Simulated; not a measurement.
# AlCl2F: a trial structure relaxed, part 2 of 3

Where does this trial cell of AlCl2F go when cell and atoms are let free?

DFT PBE, scalar-relativistic, plane waves, PAW. Earlier steps stand in the parts before.

## 3. A loose first relaxation

File input.yaml:

```yaml
crystal:
  lattice:
    - [3.67980389, 0.0, 0.0]
    - [-1.83990194, 3.18680365, 0.0]
    - [0.0, 0.0, 6.40984344]
  atoms:
    - { symbol: Al, position: [0.0, 0.0, 0.0] }
    - { symbol: Cl, position: [0.33333333, 0.66666667, 0.2247] }
    - { symbol: Cl, position: [0.66666667, 0.33333333, 0.7753] }
    - { symbol: F, position: [0.0, 0.0, 0.5] }
basis:
  ecutwfc: 420
kpoints:
  mp_grid: { grid: [6, 6, 4] }
hamiltonian:
  xc: pbe
scf:
  occupations: { method: gaussian, width: 0.1 }
  lower_state_search: "off"
output:
  forces: true
  stress: true
  eigenvalues: true
relax:
  adjacent_minimum: "off"
  f_tol: 0.04
  max_steps: 70
  cell: { stress_tol: 0.4 }
```

The run is started by

```console
$ dft run input.yaml --threads 1 --pin off --max-ram 2560MiB --backend cpu --events-out ev --progress --plain --runs-dir out
```

Standard output:

```text
Warning: RAYON_NUM_THREADS=1 ignored (pool sized by the plan → 1); use --threads N
Engine: dft, x86_64-unknown-linux-gnu
Pseudopotentials: kind: paw
Pseudopotential: Al, paw, valence charge 3, recommended cutoff 420 eV (normal), Al.paw
Pseudopotential: Cl, paw, valence charge 7, recommended cutoff 420 eV (normal), Cl.paw
Pseudopotential: F, paw, valence charge 7, recommended cutoff 420 eV (normal), F.paw
Functional definition: PBE
  parameter kappa = 0.804
  parameter beta = 0.06672455060314922
  exchange = pbe_x(kappa = kappa, mu = beta*pi^2/3)
  correlation = pbe_c(beta = beta)
Crystal: 4 atoms, lattice volume = 75.167 Å³
Basis set: ecut = 420 eV, 1485 PW (Γ), exchange–correlation on 50×50×90 points (8 copies of the dense FFT grid, shifted against one another)
Bands: 16, of which v1, the nominal top of the filled ones, is band 12 counted from 1 (11 counted from 0)
Symmetry: 12 space group operations
Space group: P-3m1 (ITA 164), of the structure as read, at distance tolerance 4.2e-5 Å
k-points: 24 of 144
Non-local potential: Al, projectors of the file, l = 0: 2, l = 1: 2, l = 2: 1
Non-local potential: Cl, projectors of the file, l = 0: 2, l = 1: 2, l = 2: 2
Non-local potential: F, projectors of the file, l = 0: 2, l = 1: 2, l = 2: 1
PAW form: soft (Blöchl's): semilocal exchange-correlation on the pseudo side does not see the compensation charge
PAW one-centre angular grid: Al, 110 points (default); XC on 64 Gauss nodes
PAW one-centre angular grid: Cl, 110 points (default); XC on 64 Gauss nodes
PAW one-centre angular grid: F, 110 points (default); XC on 64 Gauss nodes
Initial density: superposition of atomic densities (neutral atoms: chi_scale 0, normalization atom), corrected by the library's trained network
Initial wavefunctions: pseudopotential atomic-orbital guess
Functional: x = pbe(κ = 0.804, μ = 0.2195149727645171), c = pbe(β = 0.06672455060314922)
SCF iter   1: F=—  HF=-3506.008909 eV  |F-HF|=—  |Δ(HF+E_count)|=         —  Δρ=1.36e-2  dr2=2.18e-1  ethr=1.77e-3  ⟨swp⟩=6.2  Hψ=2302  notcnv=0
preconditioner: auto → Resta (q_TF=auto, 2.256 Å⁻¹)  ε∞=4.7  [insulator: Δε(μ)=1.284 eV  Ē_g=10.867 eV  σ=0.100 eV  W_gap=1.00  n_scr=22 (ndim 8)  ℏωp=21.0 eV  f_vac=0.019  D(μ)=0.00/eV (n_scr^D=0)  ε∞_Penn≈4.7]
SCF iter   2: F=—  HF=-3505.984046 eV  |F-HF|=—  |Δ(HF+E_count)|=   2.49e-2  Δρ=1.33e-2  dr2=8.41e-2  ethr=9.09e-4  ⟨swp⟩=2.0  Hψ=797  notcnv=0
SCF iter   3: F=—  HF=-3505.971011 eV  |F-HF|=—  |Δ(HF+E_count)|=   1.30e-2  Δρ=1.81e-3  dr2=7.58e-3  ethr=3.50e-4  ⟨swp⟩=2.0  Hψ=708  notcnv=0
SCF iter   4: F=—  HF=-3505.969859 eV  |F-HF|=—  |Δ(HF+E_count)|=   1.15e-3  Δρ=1.82e-3  dr2=2.51e-3  ethr=3.16e-5  ⟨swp⟩=1.8  Hψ=710  notcnv=0
SCF iter   5: F=—  HF=-3505.969557 eV  |F-HF|=—  |Δ(HF+E_count)|=   3.03e-4  Δρ=6.28e-4  dr2=3.02e-4  ethr=1.04e-5  ⟨swp⟩=1.0  Hψ=385  notcnv=0
SCF iter   6: F=—  HF=-3505.969538 eV  |F-HF|=—  |Δ(HF+E_count)|=   1.88e-5  Δρ=6.62e-5  dr2=4.43e-6  ethr=1.26e-6  ⟨swp⟩=2.0  Hψ=456  notcnv=0
SCF iter   7: F=—  HF=-3505.969531 eV  |F-HF|=—  |Δ(HF+E_count)|=   6.85e-6  Δρ=2.09e-5  dr2=5.91e-7  ethr=1.84e-8  ⟨swp⟩=2.9  Hψ=690  notcnv=0
SCF iter   8: F=-3505.969531 eV  HF=-3505.969531 eV  |F-HF|=2.77e-9  |Δ(HF+E_count)|=   1.17e-7  Δρ=3.24e-6  dr2=1.06e-8  ethr=4.17e-10  ⟨swp⟩=5.1  Hψ=1710  notcnv=0
SCF 1 converged in 8 iterations: F = -3505.969531 eV  dr2 = 1.06e-8
relax step   1: F+E_penalty+E_count = -3505.96953105 eV  Δ(F+E_penalty+E_count) = +0.000e0 eV  max|allowed force component| = 1.331e0 eV/Å  Δτ_max = 0.0000 Å  P = -8.947 GPa  Ω = 75.167 Å³  (8 SCF iters, dr2 threshold 1.00e-7 eV, accepted)
Crystal: 4 atoms, lattice volume = 69.688 Å³
Basis set: ecut = 420 eV, 1329 PW (Γ), exchange–correlation on 50×50×90 points (8 copies of the dense FFT grid, shifted against one another)
Initial density: handed on by an earlier stage of this run
Initial wavefunctions: those handed on with the density
iter 1 solved again at ethr=2.68e-4 eV; its pass at ethr=3.10e-3 eV (dr2=6.43e-2 eV) is discarded
SCF iter   1: F=—  HF=-3506.430993 eV  |F-HF|=—  |Δ(HF+E_count)|=         —  Δρ=1.08e-2  dr2=6.65e-2  ethr=2.68e-4  ⟨swp⟩=1.0  Hψ=2677  notcnv=0
preconditioner: auto → Resta (q_TF=auto, 2.284 Å⁻¹)  ε∞=4.6  [insulator: Δε(μ)=1.320 eV  Ē_g=11.537 eV  σ=0.100 eV  W_gap=1.00  n_scr=22 (ndim 8)  ℏωp=21.8 eV  f_vac=0.028  D(μ)=0.00/eV (n_scr^D=0)  ε∞_Penn≈4.6]
SCF iter   2: F=—  HF=-3506.418521 eV  |F-HF|=—  |Δ(HF+E_count)|=   1.25e-2  Δρ=6.59e-3  dr2=1.95e-2  ethr=2.68e-4  ⟨swp⟩=2.0  Hψ=483  notcnv=0
SCF iter   3: F=—  HF=-3506.415669 eV  |F-HF|=—  |Δ(HF+E_count)|=   2.85e-3  Δρ=3.25e-3  dr2=8.19e-3  ethr=8.11e-5  ⟨swp⟩=2.0  Hψ=815  notcnv=0
SCF iter   4: F=—  HF=-3506.414348 eV  |F-HF|=—  |Δ(HF+E_count)|=   1.32e-3  Δρ=6.43e-4  dr2=2.74e-4  ethr=3.41e-5  ⟨swp⟩=2.2  Hψ=511  notcnv=0
SCF iter   5: F=—  HF=-3506.414509 eV  |F-HF|=—  |Δ(HF+E_count)|=   1.60e-4  Δρ=1.48e-4  dr2=1.72e-5  ethr=1.14e-6  ⟨swp⟩=2.5  Hψ=644  notcnv=0
SCF iter   6: F=—  HF=-3506.414528 eV  |F-HF|=—  |Δ(HF+E_count)|=   1.97e-5  Δρ=3.20e-5  dr2=8.09e-7  ethr=7.17e-8  ⟨swp⟩=2.3  Hψ=632  notcnv=0
SCF iter   7: F=-3506.414530 eV  HF=-3506.414530 eV  |F-HF|=6.37e-8  |Δ(HF+E_count)|=   1.42e-6  Δρ=7.76e-6  dr2=4.21e-8  ethr=1.67e-9  ⟨swp⟩=6.6  Hψ=1932  notcnv=0
SCF 2 converged in 7 iterations: F = -3506.414530 eV  dr2 = 4.21e-8
relax step   2: F+E_penalty+E_count = -3506.41452972 eV  Δ(F+E_penalty+E_count) = -4.450e-1 eV  max|allowed force component| = 3.923e-2 eV/Å  Δτ_max = 0.1172 Å  P = -3.608 GPa  Ω = 69.688 Å³  energy of the carried Pulay correction = +6.180e-3 eV  (7 SCF iters, dr2 threshold 4.00e-7 eV, accepted)
Crystal: 4 atoms, lattice volume = 64.918 Å³
Basis set: ecut = 420 eV, 1243 PW (Γ), exchange–correlation on 50×50×90 points (8 copies of the dense FFT grid, shifted against one another)
iter 1 solved again at ethr=1.60e-4 eV; its pass at ethr=3.10e-3 eV (dr2=3.84e-2 eV) is discarded
SCF iter   1: F=—  HF=-3506.513925 eV  |F-HF|=—  |Δ(HF+E_count)|=         —  Δρ=5.24e-3  dr2=3.92e-2  ethr=1.60e-4  ⟨swp⟩=1.0  Hψ=2576  notcnv=0
preconditioner: auto → Resta (q_TF=auto, 2.311 Å⁻¹)  ε∞=4.6  [insulator: Δε(μ)=1.285 eV  Ē_g=11.870 eV  σ=0.100 eV  W_gap=1.00  n_scr=22 (ndim 8)  ℏωp=22.6 eV  f_vac=0.014  D(μ)=0.00/eV (n_scr^D=0)  ε∞_Penn≈4.6]
SCF iter   2: F=—  HF=-3506.505058 eV  |F-HF|=—  |Δ(HF+E_count)|=   8.87e-3  Δρ=3.33e-3  dr2=9.63e-3  ethr=1.60e-4  ⟨swp⟩=2.3  Hψ=605  notcnv=0
SCF iter   3: F=—  HF=-3506.503395 eV  |F-HF|=—  |Δ(HF+E_count)|=   1.66e-3  Δρ=2.88e-3  dr2=5.13e-3  ethr=4.01e-5  ⟨swp⟩=2.0  Hψ=672  notcnv=0
SCF iter   4: F=—  HF=-3506.502511 eV  |F-HF|=—  |Δ(HF+E_count)|=   8.84e-4  Δρ=6.07e-4  dr2=2.71e-4  ethr=2.14e-5  ⟨swp⟩=2.0  Hψ=456  notcnv=0
SCF iter   5: F=—  HF=-3506.502656 eV  |F-HF|=—  |Δ(HF+E_count)|=   1.45e-4  Δρ=1.20e-4  dr2=1.02e-5  ethr=1.13e-6  ⟨swp⟩=2.4  Hψ=800  notcnv=0
SCF iter   6: F=—  HF=-3506.502676 eV  |F-HF|=—  |Δ(HF+E_count)|=   2.01e-5  Δρ=2.90e-5  dr2=7.83e-7  ethr=4.26e-8  ⟨swp⟩=2.0  Hψ=641  notcnv=0
SCF iter   7: F=-3506.502677 eV  HF=-3506.502677 eV  |F-HF|=7.72e-8  |Δ(HF+E_count)|=   1.07e-6  Δρ=1.07e-5  dr2=5.33e-8  ethr=1.67e-9  ⟨swp⟩=6.7  Hψ=1891  notcnv=0
SCF 3 converged in 7 iterations: F = -3506.502677 eV  dr2 = 5.33e-8
relax step   3: F+E_penalty+E_count = -3506.50267704 eV  Δ(F+E_penalty+E_count) = -8.815e-2 eV  max|allowed force component| = 2.896e-2 eV/Å  Δτ_max = 0.0317 Å  P = +0.872 GPa  Ω = 64.918 Å³  energy of the carried Pulay correction = +1.195e-2 eV  (7 SCF iters, dr2 threshold 4.00e-7 eV, accepted)
[... from here on, the SCF cycles and remarks between the steps are left out ...]
relax step   4: F+E_penalty+E_count = -3506.53482714 eV  Δ(F+E_penalty+E_count) = -3.215e-2 eV  max|allowed force component| = 4.282e-2 eV/Å  Δτ_max = 0.0035 Å  P = +1.095 GPa  Ω = 64.993 Å³  energy of the carried Pulay correction = +1.186e-2 eV  (6 SCF iters, dr2 threshold 4.00e-7 eV, accepted)
relax step   5: F+E_penalty+E_count = -3506.64136410 eV  Δ(F+E_penalty+E_count) = -1.065e-1 eV  max|allowed force component| = 8.014e-2 eV/Å  Δτ_max = 0.0167 Å  P = +0.642 GPa  Ω = 65.731 Å³  energy of the carried Pulay correction = +1.094e-2 eV  (6 SCF iters, dr2 threshold 4.00e-7 eV, accepted)
relax step   6: F+E_penalty+E_count = -3506.82378160 eV  Δ(F+E_penalty+E_count) = -1.824e-1 eV  max|allowed force component| = 1.107e-1 eV/Å  Δτ_max = 0.0210 Å  P = -0.023 GPa  Ω = 66.111 Å³  energy of the carried Pulay correction = +1.047e-2 eV  (6 SCF iters, dr2 threshold 4.00e-7 eV, accepted)
relax step   7: F+E_penalty+E_count = -3507.08041287 eV  Δ(F+E_penalty+E_count) = -2.566e-1 eV  max|allowed force component| = 1.154e-1 eV/Å  Δτ_max = 0.0160 Å  P = +0.327 GPa  Ω = 65.096 Å³  energy of the carried Pulay correction = +1.173e-2 eV  (6 SCF iters, dr2 threshold 4.00e-7 eV, accepted)
relax step   8: F+E_penalty+E_count = -3507.39392404 eV  Δ(F+E_penalty+E_count) = -3.135e-1 eV  max|allowed force component| = 1.125e-1 eV/Å  Δτ_max = 0.0137 Å  P = +1.413 GPa  Ω = 63.264 Å³  energy of the carried Pulay correction = +1.405e-2 eV  (6 SCF iters, dr2 threshold 4.00e-7 eV, accepted)
relax step   9: F+E_penalty+E_count = -3507.72184988 eV  Δ(F+E_penalty+E_count) = -3.279e-1 eV  max|allowed force component| = 1.276e-1 eV/Å  Δτ_max = 0.0140 Å  P = +2.972 GPa  Ω = 61.163 Å³  energy of the carried Pulay correction = +1.679e-2 eV  (6 SCF iters, dr2 threshold 4.00e-7 eV, accepted)
relax step  10: F+E_penalty+E_count = -3507.97715771 eV  Δ(F+E_penalty+E_count) = -2.553e-1 eV  max|allowed force component| = 1.784e-1 eV/Å  Δτ_max = 0.0250 Å  P = +3.955 GPa  Ω = 59.688 Å³  energy of the carried Pulay correction = +1.876e-2 eV  (6 SCF iters, dr2 threshold 4.00e-7 eV, accepted)
relax step  11: F+E_penalty+E_count = -3508.01962584 eV  Δ(F+E_penalty+E_count) = -4.247e-2 eV  max|allowed force component| = 1.724e-1 eV/Å  Δτ_max = 0.0557 Å  P = -0.303 GPa  Ω = 61.709 Å³  energy of the carried Pulay correction = +1.607e-2 eV  (6 SCF iters, dr2 threshold 4.00e-7 eV, accepted)
relax step  12: F+E_penalty+E_count = -3508.03039834 eV  Δ(F+E_penalty+E_count) = -1.077e-2 eV  max|allowed force component| = 3.154e-2 eV/Å  Δτ_max = 0.0542 Å  P = +0.086 GPa  Ω = 61.719 Å³  energy of the carried Pulay correction = +1.605e-2 eV  (4 SCF iters, dr2 threshold 4.00e-7 eV, accepted)
relax step  13: F+E_penalty+E_count = -3508.03157424 eV  Δ(F+E_penalty+E_count) = -1.176e-3 eV  max|allowed force component| = 1.046e-2 eV/Å  Δτ_max = 0.0049 Å  P = -0.363 GPa  Ω = 62.061 Å³  energy of the carried Pulay correction = +1.561e-2 eV  (5 SCF iters, dr2 threshold 4.00e-7 eV, accepted)
relax step  14: F+E_penalty+E_count = -3508.03217062 eV  Δ(F+E_penalty+E_count) = -5.964e-4 eV  max|allowed force component| = 1.059e-4 eV/Å  Δτ_max = 0.0032 Å  P = +0.002 GPa  Ω = 61.857 Å³  energy of the carried Pulay correction = +1.587e-2 eV  (4 SCF iters, dr2 threshold 4.00e-7 eV, accepted)
relax step  15: F+E_penalty+E_count = -3508.26189503 eV  Δ(F+E_penalty+E_count) = -2.297e-1 eV  max|allowed force component| = 1.097e-3 eV/Å  Δτ_max = 0.0000 Å  P = +3.749 GPa  Ω = 61.857 Å³  stress off target by 5.63e0 GPa  SCF on the basis re-selected at this cell (its energy is not comparable with the rows above)  (7 SCF iters)
relax step  16: F+E_penalty+E_count = -3508.32185428 eV  Δ(F+E_penalty+E_count) = -5.996e-2 eV  max|allowed force component| = 1.048e-2 eV/Å  Δτ_max = 0.0578 Å  P = +0.957 GPa  Ω = 64.091 Å³  energy of the carried Pulay correction = -3.221e-3 eV  (6 SCF iters, dr2 threshold 4.00e-7 eV, accepted)
relax step  17: F+E_penalty+E_count = -3508.32558316 eV  Δ(F+E_penalty+E_count) = -3.729e-3 eV  max|allowed force component| = 5.634e-3 eV/Å  Δτ_max = 0.0339 Å  P = -0.194 GPa  Ω = 65.190 Å³  energy of the carried Pulay correction = -4.751e-3 eV  (5 SCF iters, dr2 threshold 4.00e-7 eV, accepted)
Basis set: ecut = 420 eV, 1279 PW (Γ), exchange–correlation on 64×64×50 points (8 copies of the dense FFT grid, shifted against one another)
iter 1 solved again at ethr=2.88e-7 eV; its pass at ethr=3.10e-3 eV (dr2=6.92e-5 eV) is discarded
SCF iter   1: F=—  HF=-3508.334494 eV  |F-HF|=—  |Δ(HF+E_count)|=         —  Δρ=5.23e-4  dr2=2.67e-5  ethr=2.88e-7  ⟨swp⟩=2.8  Hψ=3064  notcnv=0
preconditioner: auto → none  [insulator: Δε(μ)=1.516 eV  Ē_g=11.760 eV  σ=0.100 eV  W_gap=1.00  n_scr=8 (ndim 8)  ℏωp=21.6 eV  f_vac=0.000  D(μ)=0.00/eV (n_scr^D=0)  ε∞_Penn≈4.4]
SCF iter   2: F=—  HF=-3508.333956 eV  |F-HF|=—  |Δ(HF+E_count)|=   5.38e-4  Δρ=2.24e-4  dr2=9.62e-6  ethr=1.11e-7  ⟨swp⟩=2.0  Hψ=585  notcnv=0
SCF iter   3: F=—  HF=-3508.333968 eV  |F-HF|=—  |Δ(HF+E_count)|=   1.17e-5  Δρ=1.24e-4  dr2=1.98e-6  ethr=4.01e-8  ⟨swp⟩=2.0  Hψ=599  notcnv=0
SCF iter   4: F=—  HF=-3508.333975 eV  |F-HF|=—  |Δ(HF+E_count)|=   7.31e-6  Δρ=1.10e-5  dr2=5.04e-8  ethr=8.25e-9  ⟨swp⟩=2.1  Hψ=602  notcnv=0
SCF iter   5: F=—  HF=-3508.333975 eV  |F-HF|=—  |Δ(HF+E_count)|=   1.18e-8  Δρ=4.57e-6  dr2=4.20e-9  ethr=2.10e-10  ⟨swp⟩=2.2  Hψ=547  notcnv=0
SCF iter   6: F=-3508.333975 eV  HF=-3508.333975 eV  |F-HF|=1.82e-12  |Δ(HF+E_count)|=   6.85e-9  Δρ=7.32e-7  dr2=1.55e-10  ethr=1.07e-11  ⟨swp⟩=4.0  Hψ=1319  notcnv=0
SCF 18 converged in 6 iterations: F = -3508.333975 eV  dr2 = 1.55e-10
relax step  18: F+E_penalty+E_count = -3508.33397491 eV  Δ(F+E_penalty+E_count) = -8.392e-3 eV  max|allowed force component| = 5.565e-3 eV/Å  Δτ_max = 0.0000 Å  P = +0.034 GPa  Ω = 65.190 Å³  stress off target by 3.68e-2 GPa  SCF on the basis re-selected at this cell (its energy is not comparable with the rows above)  (6 SCF iters)
basis re-selected at this cell: Δ(F+E_penalty+E_count) = -8.392e-3 eV, ΔP = +0.228 GPa vs the last step (what re-selecting the basis moved, of the pressure what is left beyond the Pulay correction that the steps carried, after the strain that the cell walked since its last selection, with what the two solves' SCF thresholds leave and, on support functions, any second-order correction that the steps lacked; it is no measure of the basis error at this ecutwfc). The dense FFT grid was sized anew with the basis: this SCF ran on 32×32×25 points, the steps before it on 30×30×25, so part of this shift can come from that change (see relax.cell in the input reference). This SCF's stress stands 3.68e-2 GPa from its target on what of the cell is left free (relax.cell.stress_tol is 4.00e-1 GPa) and its largest allowed force component is 5.57e-3 eV/Å (relax.f_tol is 4.00e-2 eV/Å): within both
SCF converged after 6 iterations
Free energy (F): -3508.333975 eV
Harris-Foulkes:  -3508.333975 eV  (|F-HF|=1.82e-12)
Internal energy: -3508.333975 eV  (E = F + TS)
E sigma→0 (E₀):  -3508.333975 eV
Fermi energy:    5.545982 eV
--- Per-component energies (eV) ---
  E_band       = -53.099530
  E_kinetic    = 554.664168
  E_local      = -1050.361791  (includes V_loc(G=0)·N_el)
  E_nonlocal   = 138.389809
  E_hartree    = 371.446719
  E_xc         = -334.045311
  E_vxc        = -375.953378  (∫ρ·V_xc dr)
  E_paw        = -1985.655484  (= ΣΔE_a)
  E_vpaw       = -62.734239  (= ΣTr[D̂ρ^β])
  E_aug_tail   = 0.002255  (compensation charges beyond the density's cutoff)
  E_ewald      = -1202.774341
  E_smearing   = -0.000000  (= −TS)
  E_closure    = -0.000000  (closes the sum)
  Σ components = -3508.333975   (vs F -3508.333975, Δ=0.00e0)
--- Forces (eV/Å), atoms counted from 1 ---
  atom   1  Al    -0.00000000     0.00000000     0.00000000
  atom   2  Cl     0.00000000    -0.00000000    -0.00556508
  atom   3  Cl    -0.00000000     0.00000000     0.00556508
  atom   4  F     -0.00000000    -0.00000000     0.00000000
  max |Σ_I F_I| component: 1.85e-17 eV/Å
--- Stress (GPa, compression-positive) ---
        0.032044      -0.000000       0.000000
       -0.000000       0.032044      -0.000000
        0.000000      -0.000000       0.036795
  P = ⅓ Tr σ = 0.0336 GPa (0.336 kbar)
--- Band table (eV; the first three rows and the last of 24) ---
  k-point 0: bands = ["-19.6513", "-10.1698", "-8.0759", "-2.8362", "-0.8170", "-0.8170", "1.2476", "1.2476", "3.0585", "3.5669", "3.5669", "4.2588", "6.3018", "11.5379", "11.5379", "13.2854"]
  k-point 1: bands = ["-19.6011", "-10.0603", "-8.1205", "-3.1761", "-0.6825", "-0.6825", "1.4803", "1.4803", "2.5803", "3.2469", "3.2469", "3.4098", "7.4168", "10.6278", "10.6278", "14.1132"]
  k-point 2: bands = ["-19.5500", "-9.9417", "-8.1795", "-3.4659", "-0.5351", "-0.5351", "1.8251", "1.8251", "2.0861", "2.8099", "2.8099", "2.8326", "8.6282", "9.8832", "9.8832", "13.7304"]
  k-point 23: bands = ["-19.5420", "-9.0251", "-9.0251", "-4.1009", "-0.8636", "-0.8636", "0.8889", "1.5752", "1.5752", "3.9552", "3.9552", "3.9552", "9.1779", "11.6693", "11.6693", "13.0930"]
--- Relaxed structure (16 steps of the walk, 16 accepted, 2 SCFs on fresh bases) ---
  F+E_penalty+E_count = -3508.33397491 eV   max|allowed force component| = 5.565e-3 eV/Å   (the final SCF, on the basis selected at the relaxed cell)
  cell:  # Å, volume = 65.1903 Å³
    - [4.535922918812987, -3.5583639277606207e-9, -2.3181453821531225e-17]
    - [-2.26796145632486, 3.928224479079289, -2.0998796288155e-26]
    - [-4.037973060775149e-17, -2.331324833618985e-17, 3.6586488842006992]
  atoms:
    - { symbol: Al, position: [2.848717603655974e-33, -3.711648274504283e-34, 9.133907538031421e-19] }
    - { symbol: Cl, position: [0.33333333333333337, 0.6666666666666666, 0.16149925936849083] }
    - { symbol: Cl, position: [0.6666666666666667, 0.3333333333333333, 0.8385007406315096] }
    - { symbol: F, position: [-3.0814879110195774e-33, 0.0, 0.5000000000000001] }
```

Run time: 11 s. Hardware: 1 thread of AMD EPYC 9R45 (Zen 5), shared host; peak memory 0.38 GiB.

The steps of the relaxation:

```
step  energy from step 1 (eV/cell)  largest force component (eV/Å)  pressure (GPa)  volume (Å³)
   1                        0.0000                          1.3311           -8.95        75.17
   2                       -0.4450                          0.0392           -3.61        69.69
   3                       -0.5331                          0.0290            0.87        64.92
   4                       -0.5653                          0.0428            1.09        64.99
   5                       -0.6718                          0.0801            0.64        65.73
   6                       -0.8543                          0.1107           -0.02        66.11
   7                       -1.1109                          0.1154            0.33        65.10
   8                       -1.4244                          0.1125            1.41        63.26
   9                       -1.7523                          0.1276            2.97        61.16
  10                       -2.0076                          0.1784            3.96        59.69
  11                       -2.0501                          0.1724           -0.30        61.71
  12                       -2.0609                          0.0315            0.09        61.72
  13                       -2.0620                          0.0105           -0.36        62.06
  14                       -2.0626                          0.0001            0.00        61.86
  15                       -2.2924                          0.0011            3.75        61.86
  16                       -2.3523                          0.0105            0.96        64.09
  17                       -2.3561                          0.0056           -0.19        65.19
  18                       -2.3644                          0.0056            0.03        65.19
```

Step 1 is the start. Steps 15, 18 each repeat the geometry before them on a plane-wave basis chosen anew, so the energy can jump there without any move.

|  | before | after | change |
| --- | --- | --- | --- |
| a (Å) | 3.680 | 4.536 | +23.3 % |
| b (Å) | 3.680 | 4.536 | +23.3 % |
| c (Å) | 6.410 | 3.659 | -42.9 % |
| volume (Å³/atom) | 18.79 | 16.30 | -13.3 % |
| shortest distance (Å) | 2.567 | 1.829 | -28.7 % |
| space group (0.01 Å) | P-3m1 | P-3m1 | same |

The run keeps the 12 symmetry operations of the start, so it could not have lowered the symmetry.

[end of part 2 of 3]
